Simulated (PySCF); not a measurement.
# C5H14AlN: runs on many settings, part 3 of 4

PySCF 2.14.0. Atoms count from 0.

## 4. Excited states and response: PBE0/cc-pVDZ

What the job is given:

```
{"job": {"kind": "uv", "xc": "PBE0", "basis": "cc-pVDZ", "nstates": 3, "ntriplets": 5, "tda": false}, "charge": 0, "multiplicity": 1}
C      1.195391    -0.536162    -1.101844
N      0.686339     0.118662     0.091600
C      1.783379     0.602686     0.911595
C     -0.177898    -0.770678     0.867934
C     -1.447744    -1.109036     0.090331
C     -2.103235     0.196405    -0.402673
Al    -0.633185     1.583322    -0.517260
H      1.938176     0.106482    -1.571741
H      1.648336    -1.505890    -0.870916
H      0.378577    -0.669378    -1.811177
H      1.379386     1.116669     1.782686
H      2.367230     1.320900     0.336965
H      2.435528    -0.213008     1.242683
H      0.367123    -1.677366     1.168234
H     -0.468572    -0.220344     1.767882
H     -2.111647    -1.680424     0.746105
H     -1.201515    -1.756546    -0.753276
H     -2.786244     0.546713     0.391133
H     -2.766617    -0.038137    -1.243863
H      0.046889     2.053185    -1.839332
H     -0.538618     2.548888     0.714461
```

Method: TDDFT PBE0/cc-pVDZ, vertical, gas phase, core orbitals frozen in the response.

Output:

```text
coarse grid: 16800 points
cycle   1  E = -495.6551908841  dE =  6.309e-01  |g| = 4.199e-01  |ddm| = 7.942e+00
cycle   2  E = -495.6435075538  dE =  1.168e-02  |g| = 4.817e-01  |ddm| = 1.811e+00
cycle   3  E = -495.7064551396  dE = -6.295e-02  |g| = 4.943e-02  |ddm| = 8.963e-01
cycle   4  E = -495.7070919478  dE = -6.368e-04  |g| = 1.732e-02  |ddm| = 1.163e-01
cycle   5  E = -495.7071657740  dE = -7.383e-05  |g| = 4.479e-03  |ddm| = 3.654e-02
cycle   6  E = -495.7071709370  dE = -5.163e-06  |g| = 7.837e-04  |ddm| = 8.972e-03
final grid: 154136 points
cycle   7  E = -495.7223284762  dE = -3.695e-05  |g| = 9.628e-03  |ddm| = 7.341e-02
cycle   8  E = -495.7223166426  dE =  1.183e-05  |g| = 1.174e-02  |ddm| = 3.861e-02
cycle   9  E = -495.7223534589  dE = -3.682e-05  |g| = 1.141e-03  |ddm| = 2.100e-02
cycle  10  E = -495.7223537374  dE = -2.785e-07  |g| = 2.159e-04  |ddm| = 1.709e-03
cycle  11  E = -495.7223537465  dE = -9.062e-09  |g| = 5.905e-05  |ddm| = 3.713e-04
cycle  12  E = -495.7223537472  dE = -6.879e-10  |g| = 2.536e-05  |ddm| = 1.232e-04
converged SCF energy = -495.7223537472

Static polarisability (au): isotropic 86.093, principal 79.231 88.373 90.675

Singlet excitations
state   eV       nm        f      main configurations
  1   6.3581    195.0   0.02720   H->L 0.97
  2   6.7062    184.9   0.00356   H-1->L 0.97
  3   7.2036    172.1   0.03625   H->L+1 0.94

Triplet excitations (Tamm-Dancoff, eV): 5.9167 6.1766 6.7813 7.2871 7.3496
```

Run time: 23 s. Hardware: 1 thread of Arm Neoverse V2, shared host; peak memory 0.79 GiB.

Frontier orbitals and where they lie:

| orbital | eV | atoms |
| --- | --- | --- |
| HOMO−3 | -9.13 | C5 27 %, C4 22 %, H16 13 % |
| HOMO−2 | -8.21 | N1 38 %, Al6 16 %, H19 10 % |
| HOMO−1 | -7.21 | Al6 37 %, H20 32 %, H19 25 % |
| HOMO | -6.77 | C5 54 %, Al6 20 %, C4 6 % |
| LUMO | 0.84 | Al6 66 % |
| LUMO+1 | 1.57 | Al6 24 %, H13 10 %, H8 9 % |
| LUMO+2 | 1.95 | Al6 39 %, H12 13 %, H11 13 % |

With each of the 3 states as a Gaussian band of 0.4 eV half-width at 1/e, the curve within the window shown has maxima at 193 nm (ε 1,200), 172 nm (ε 1,500) L/(mol cm). Beyond the last state computed it falls off for lack of states. The curve at chosen wavelengths:

```csv
nm,ε (L/mol/cm)
165,839
167,1121
169,1352
171,1488
173,1509
175,1430
177,1292
179,1145
181,1031
183,974
185,978
187,1028
189,1098
191,1161
193,1194
195,1182
197,1122
199,1020
201,889
203,743
205,597
207,462
209,345
211,250
213,175
215,119
```

Further results of this job:

| property | computed |
| --- | --- |
| dipole moment (D) | 4.17 |
| polarisability (Å³) | 12.76 |
| HOMO–LUMO gap (eV) | 7.61 |
| −ε(HOMO) (eV) | 6.77 |

## 5. Indirect couplings: KT2/ANO-RCC-VDZP in dimethylsulfoxide

The job, as its differences from that of step 4:

```diff
@@ -1,2 +1,2 @@
-{"job": {"kind": "uv", "xc": "PBE0", "basis": "cc-pVDZ", "nstates": 3, "ntriplets": 5, "tda": false}, "charge": 0, "multiplicity": 1}
+{"job": {"kind": "j", "xc": "KT2", "basis": "ANO-RCC-VDZP", "solvent": "dimethylsulfoxide", "scf": {"guess": "vsap", "aux": "def2-universal-jkfit"}}, "charge": 0, "multiplicity": 1}
 C      1.195391    -0.536162    -1.101844
```

With the program's defaults for keys left out, this is: KT2/ANO-RCC-VDZP indirect spin-spin coupling, non-relativistic, IEF-PCM dimethylsulfoxide.

Output:

```text
final grid: 154136 points
cycle   1  E = -479.4661985788  dE =  2.013e+01  |g| = 6.674e+00  |ddm| = 2.928e+01
cycle   2  E = -446.8021170168  dE =  3.266e+01  |g| = 1.420e+01  |ddm| = 3.067e+01
cycle   3  E = -486.3309703533  dE = -3.953e+01  |g| = 7.075e+00  |ddm| = 1.080e+01
cycle   4  E = -500.5066925683  dE = -1.418e+01  |g| = 2.857e+00  |ddm| = 8.167e+00
cycle   5  E = -502.2614038221  dE = -1.755e+00  |g| = 1.421e+00  |ddm| = 3.850e+00
cycle   6  E = -502.6866055207  dE = -4.252e-01  |g| = 6.035e-01  |ddm| = 1.417e+00
cycle   7  E = -502.7530273013  dE = -6.642e-02  |g| = 3.569e-01  |ddm| = 8.590e-01
cycle   8  E = -502.7825909823  dE = -2.956e-02  |g| = 1.098e-01  |ddm| = 5.287e-01
cycle   9  E = -502.7848526027  dE = -2.262e-03  |g| = 4.884e-02  |ddm| = 1.592e-01
cycle  10  E = -502.7853618532  dE = -5.093e-04  |g| = 8.063e-03  |ddm| = 5.679e-02
cycle  11  E = -502.7853765283  dE = -1.468e-05  |g| = 2.845e-03  |ddm| = 1.133e-02
cycle  12  E = -502.7853784403  dE = -1.912e-06  |g| = 4.063e-04  |ddm| = 2.938e-03
cycle  13  E = -502.7853784809  dE = -4.064e-08  |g| = 9.673e-05  |ddm| = 5.240e-04
cycle  14  E = -502.7853784822  dE = -1.235e-09  |g| = 6.208e-05  |ddm| = 1.498e-04
cycle  15  E = -502.7853784832  dE = -9.803e-10  |g| = 8.434e-06  |ddm| = 7.216e-05
converged SCF energy = -502.7853784832

Indirect spin-spin couplings (Hz)
  i      j    bonds     total        FC       PSO       DSO        SD
  0 C    1 N    1    -13.831   -13.135     0.076    -0.122    -0.650
  0 C    2 C    2     -2.024    -1.796    -0.233     0.006         -
  0 C    3 C    2     -2.141    -1.960    -0.206     0.025         -
  0 C    4 C    3      0.507     0.521    -0.047     0.033         -
  0 C    5 C    3     -0.181    -0.188     0.007    -0.001         -
  0 C    6 Al   2     -0.121    -0.380     0.243     0.016         -
  0 C    7 H    1    112.192   110.872     0.458     0.862         -
  0 C    8 H    1    115.577   114.275     0.432     0.871         -
  0 C    9 H    1    114.669   113.300     0.441     0.928         -
  0 C   10 H    3     11.624    11.803     0.334    -0.513         -
  0 C   11 H    3      1.879     1.864    -0.044     0.059         -
  0 C   12 H    3      2.865     2.875    -0.044     0.034         -
  0 C   13 H    3      3.361     3.296    -0.007     0.072         -
  0 C   14 H    3      8.549     8.708     0.339    -0.498         -
  0 C   15 H    4      0.151     0.237     0.216    -0.302         -
  0 C   16 H    4      0.524     0.412    -0.231     0.343         -
  0 C   17 H    4     -0.321    -0.233     0.230    -0.318         -
  0 C   19 H    3      5.018     4.927    -0.112     0.203         -
  0 C   20 H    3      1.801     1.950     0.165    -0.313         -
  1 N    2 C    1    -14.388   -13.672     0.057    -0.118    -0.654
  1 N    3 C    1    -13.899   -13.366     0.235    -0.136    -0.632
  1 N    4 C    2     -1.450    -1.533     0.092    -0.029     0.020
  1 N    5 C    2     -1.732    -1.782     0.078    -0.025    -0.004
  1 N    6 Al   1     -5.972    -5.668     0.417    -0.070    -0.651
  1 N    7 H    2      0.039     0.223    -0.157    -0.027     0.000
  1 N    8 H    2      1.221     1.356    -0.144     0.002     0.007
  1 N    9 H    2     -0.363    -0.226    -0.098    -0.051     0.011
  1 N   10 H    2     -0.108     0.061    -0.139    -0.029    -0.000
  1 N   11 H    2     -0.404    -0.268    -0.116    -0.026     0.007
  1 N   12 H    2      1.224     1.342    -0.141     0.010     0.014
  1 N   13 H    2      0.985     1.077    -0.080    -0.021     0.009
  1 N   14 H    2     -0.408    -0.296    -0.057    -0.074     0.019
  1 N   15 H    3     -6.016    -6.062    -0.076     0.135    -0.012
  1 N   16 H    3     -0.567    -0.517    -0.022    -0.048     0.020
  1 N   17 H    3     -0.042    -0.072    -0.032     0.053     0.009
  1 N   18 H    3     -0.454    -0.505    -0.043     0.079     0.014
  1 N   19 H    2     -2.045    -2.046     0.075    -0.060    -0.014
  1 N   20 H    2     -2.444    -2.442     0.080    -0.068    -0.014
  2 C    3 C    2     -1.691    -1.470    -0.247     0.025         -
  2 C    4 C    3      3.314     3.364     0.022    -0.072         -
  2 C    5 C    3      0.422     0.456     0.025    -0.059         -
  2 C    6 Al   2      0.686     0.555     0.130     0.001         -
  2 C    7 H    3      3.777     3.721    -0.074     0.129         -
  2 C    8 H    3      1.024     1.056     0.017    -0.049         -
  2 C    9 H    3     11.866    12.024     0.334    -0.492         -
  2 C   10 H    1    112.997   111.702     0.459     0.836         -
  2 C   11 H    1    112.020   110.704     0.490     0.826         -
  2 C   12 H    1    114.198   112.920     0.452     0.826         -
  2 C   13 H    3      1.781     1.782    -0.036     0.035         -
  2 C   14 H    3      2.863     2.802    -0.104     0.165         -
  2 C   15 H    4     -0.373    -0.310     0.252    -0.314         -
  2 C   16 H    4     -0.514    -0.432     0.226    -0.308         -
  2 C   18 H    4     -0.284    -0.180     0.234    -0.338         -
  2 C   19 H    3     -0.215    -0.170     0.032    -0.077         -
  2 C   20 H    3      3.021     2.956    -0.098     0.163         -
  3 C    4 C    1     59.766    60.160    -0.653     0.259         -
  3 C    5 C    2     -0.100     0.031    -0.181     0.050         -
  3 C    6 Al   2      5.985     5.678     0.276     0.032         -
  3 C    7 H    3      9.290     9.449     0.310    -0.468         -
  3 C    8 H    3      4.272     4.211    -0.096     0.157         -
  3 C    9 H    3      0.141     0.169    -0.071     0.043         -
  3 C   10 H    3      2.498     2.461    -0.112     0.149         -
  3 C   11 H    3     11.125    11.283     0.308    -0.465         -
  3 C   12 H    3      2.231     2.226    -0.075     0.081         -
  3 C   13 H    1    116.194   114.827     0.273     1.094         -
  3 C   14 H    1    111.476   110.053     0.277     1.146         -
  3 C   15 H    2      1.419     1.378     0.027     0.014         -
  3 C   16 H    2     -6.418    -6.385    -0.058     0.024         -
  3 C   17 H    3     -0.258    -0.245    -0.002    -0.011         -
  3 C   18 H    3     11.314    11.427     0.234    -0.348         -
  3 C   19 H    3      1.905     2.066     0.150    -0.311         -
  3 C   20 H    3     -0.329    -0.307    -0.031     0.009         -
  4 C    5 C    1     50.496    50.411    -0.139     0.223         -
  4 C    6 Al   2     -4.701    -4.730     0.011     0.017         -
  4 C    7 H    4      0.690     0.780     0.218    -0.308         -
  4 C    8 H    4      0.335     0.322     0.009     0.004         -
  4 C    9 H    4      0.384     0.259    -0.260     0.385         -
  4 C   10 H    4      0.288     0.350     0.139    -0.201         -
  4 C   11 H    4      1.787     1.889     0.240    -0.343         -
  4 C   12 H    4     -0.430    -0.372     0.188    -0.245         -
  4 C   13 H    2      0.019     0.061     0.016    -0.058         -
  4 C   14 H    2     -5.003    -4.971    -0.054     0.022         -
  4 C   15 H    1    102.949   101.206     0.839     0.904         -
  4 C   16 H    1    102.352   100.583     0.792     0.976         -
  4 C   17 H    2     -5.938    -6.022     0.097    -0.013         -
  4 C   18 H    2     -3.681    -3.777     0.145    -0.050         -
  4 C   19 H    3      0.557     0.685     0.093    -0.222         -
  4 C   20 H    3      0.297     0.391     0.085    -0.180         -
  5 C    6 Al   1    106.237   107.674    -1.561     0.124         -
  5 C    8 H    4     -0.316    -0.275     0.179    -0.219         -
  5 C   10 H    4      0.269     0.319     0.074    -0.124         -
  5 C   11 H    4     -0.181    -0.092     0.175    -0.264         -
  5 C   12 H    4      1.754     1.835     0.210    -0.291         -
  5 C   13 H    3     11.294    11.431     0.257    -0.395         -
  5 C   14 H    3      3.029     2.920    -0.009     0.118         -
  5 C   15 H    2     -4.069    -4.123     0.202    -0.148         -
  5 C   16 H    2     -2.033    -2.156     0.194    -0.070         -
  5 C   17 H    1     88.806    86.326     1.635     0.845         -
  5 C   18 H    1    104.471   102.196     1.480     0.795         -
  5 C   19 H    2      9.767     9.973    -0.000    -0.206         -
  5 C   20 H    2     10.090    10.245    -0.042    -0.114         -
  6 Al   7 H    3      1.416     0.821     0.589     0.007         -
  6 Al   8 H    3      6.733     6.249     0.857    -0.373         -
  6 Al   9 H    3      1.327     0.441     0.657     0.229         -
  6 Al  10 H    3      2.083     1.462     0.547     0.074         -
  6 Al  11 H    3      0.364    -0.128     0.434     0.059         -
  6 Al  12 H    3      6.247     5.837     0.783    -0.373         -
  6 Al  13 H    3      5.840     5.292     0.956    -0.408         -
  6 Al  14 H    3      0.580    -0.290     0.758     0.113         -
  6 Al  15 H    3     17.123    16.761     0.692    -0.330         -
  6 Al  16 H    3      0.350    -0.170     0.659    -0.139         -
  6 Al  17 H    2    -17.555   -17.398    -0.139    -0.017         -
  6 Al  18 H    2     -5.214    -5.062     0.028    -0.180         -
  6 Al  19 H    1    311.833   314.640    -3.189     0.382         -
  6 Al  20 H    1    295.879   298.249    -2.762     0.393         -
  7 H    8 H    2    -18.985   -18.617     1.854    -2.221         -
  7 H    9 H    2    -22.100   -21.884     1.694    -1.910         -
  7 H   11 H    4     -0.407    -1.024    -1.422     2.039         -
  7 H   13 H    4     -1.198    -0.848     1.171    -1.522         -
  7 H   14 H    4      2.038     2.507     1.517    -1.986         -
  7 H   15 H    5     -0.821    -0.409     1.224    -1.636         -
  7 H   16 H    5     -0.509    -0.308     0.717    -0.918         -
  7 H   17 H    5     -0.538    -0.112     0.983    -1.408         -
  7 H   18 H    5     -0.292    -0.048     0.631    -0.875         -
  7 H   19 H    4     -0.326    -0.863    -0.891     1.429         -
  7 H   20 H    4     -0.409    -0.028     0.449    -0.830         -
  8 H    9 H    2    -17.952   -17.629     1.755    -2.078         -
  8 H   10 H    4     -1.464    -1.049     1.305    -1.721         -
  8 H   11 H    4     -0.183    -0.006     0.694    -0.870         -
  8 H   14 H    4     -1.165    -0.787     1.216    -1.594         -
  8 H   15 H    5     -0.325    -0.129     0.658    -0.854         -
  8 H   17 H    5     -0.454    -0.117     1.009    -1.346         -
  8 H   19 H    4      1.218     1.478     0.876    -1.137         -
  8 H   20 H    4      2.780     3.250     0.993    -1.463         -
  9 H   10 H    4      3.506     3.978     1.524    -1.997         -
  9 H   12 H    4     -1.556    -1.133     1.337    -1.760         -
  9 H   14 H    4     -1.163    -0.706     1.311    -1.769         -
  9 H   15 H    5     -0.383    -0.160     0.734    -0.956         -
  9 H   17 H    5     -0.468    -0.182     0.709    -0.995         -
  9 H   18 H    5      0.174    -0.043    -0.617     0.835         -
  9 H   19 H    4     -0.230    -0.687    -0.832     1.289         -
  9 H   20 H    4      0.236     0.951     0.681    -1.395         -
 10 H   11 H    2    -21.892   -21.576     1.837    -2.154         -
 10 H   12 H    2    -18.799   -18.420     1.891    -2.270         -
 10 H   14 H    4     -0.367    -1.074    -1.644     2.351         -
 10 H   15 H    5     -0.284    -0.111     0.632    -0.805         -
 10 H   16 H    5     -0.327    -0.012     1.018    -1.334         -
 10 H   18 H    5     -0.350     0.002     0.816    -1.168         -
 10 H   19 H    4     -0.355    -0.009     0.451    -0.797         -
 10 H   20 H    4     -0.567    -1.194    -1.179     1.806         -
 11 H   12 H    2    -18.472   -18.086     1.918    -2.303         -
 11 H   13 H    4     -1.515    -1.114     1.276    -1.678         -
 11 H   15 H    5      0.387     0.739     1.094    -1.447         -
 11 H   16 H    5     -0.520    -0.230     0.943    -1.232         -
 11 H   17 H    5     -0.340     0.004     0.731    -1.075         -
 11 H   19 H    4     -0.207    -0.425    -0.503     0.721         -
 11 H   20 H    4     -0.258    -0.438    -0.253     0.433         -
 12 H   13 H    4     -0.227    -0.669    -1.018     1.460         -
 12 H   15 H    5     -0.219    -0.019     0.748    -0.947         -
 12 H   17 H    5     -0.239     0.041     0.799    -1.079         -
 12 H   19 H    4     -0.741    -0.417     0.830    -1.153         -
 12 H   20 H    4      0.227     0.467     0.819    -1.059         -
 13 H   14 H    2    -18.795   -18.581     1.435    -1.650         -
 13 H   15 H    3      0.552     0.516     0.247    -0.211         -
 13 H   16 H    3      4.288     4.176     0.042     0.070         -
 13 H   17 H    4     -1.458    -1.099     1.083    -1.442         -
 13 H   18 H    4      1.871     2.259     1.248    -1.636         -
 13 H   19 H    4      1.230     1.713     0.991    -1.474         -
 13 H   20 H    4     -1.191    -0.839     0.861    -1.213         -
 14 H   15 H    3      4.575     4.395     0.018     0.162         -
 14 H   16 H    3     15.193    15.913     1.807    -2.527         -
 14 H   17 H    4     -0.261    -0.615    -0.685     1.040         -
 14 H   18 H    4     -1.211    -0.827     1.179    -1.562         -
 14 H   19 H    4     -0.550     0.152     0.772    -1.473         -
 14 H   20 H    4     -0.168    -0.553    -0.853     1.238         -
 15 H   16 H    2    -21.457   -21.287     1.722    -1.893         -
 15 H   17 H    3     11.398    11.102    -0.140     0.436         -
 15 H   18 H    3      0.219     0.415     0.735    -0.932         -
 15 H   19 H    4      0.253     0.788     0.927    -1.462         -
 15 H   20 H    4     -0.258     0.042     0.599    -0.898         -
 16 H   17 H    3     12.628    13.245     1.720    -2.338         -
 16 H   18 H    3      8.136     7.844    -0.104     0.396         -
 16 H   19 H    4     -0.330    -0.108     0.255    -0.477         -
 16 H   20 H    4     -0.386     0.181     0.886    -1.454         -
 17 H   18 H    2    -24.625   -24.793     1.915    -1.746         -
 17 H   19 H    3      1.660     2.508     0.808    -1.656         -
 17 H   20 H    3      2.601     2.508    -0.298     0.390         -
 18 H   19 H    3     -0.821    -0.569     0.214    -0.466         -
 18 H   20 H    3      3.017     3.683     0.852    -1.517         -
 19 H   20 H    2     14.497    15.538     0.532    -1.574         -
```

Wall time 41 s (1 thread of Arm Neoverse V2, shared host); peak memory 0.84 GiB.

The basis is not made for couplings: without tight functions at the nuclei these values are rough.

Key values: J(Al6,H19) 303.9 Hz, J(C3,H13) 113.8 Hz, J(C0,H7) 113.6 Hz (means over like pairs).

(Part 3 of 4 ends here.)
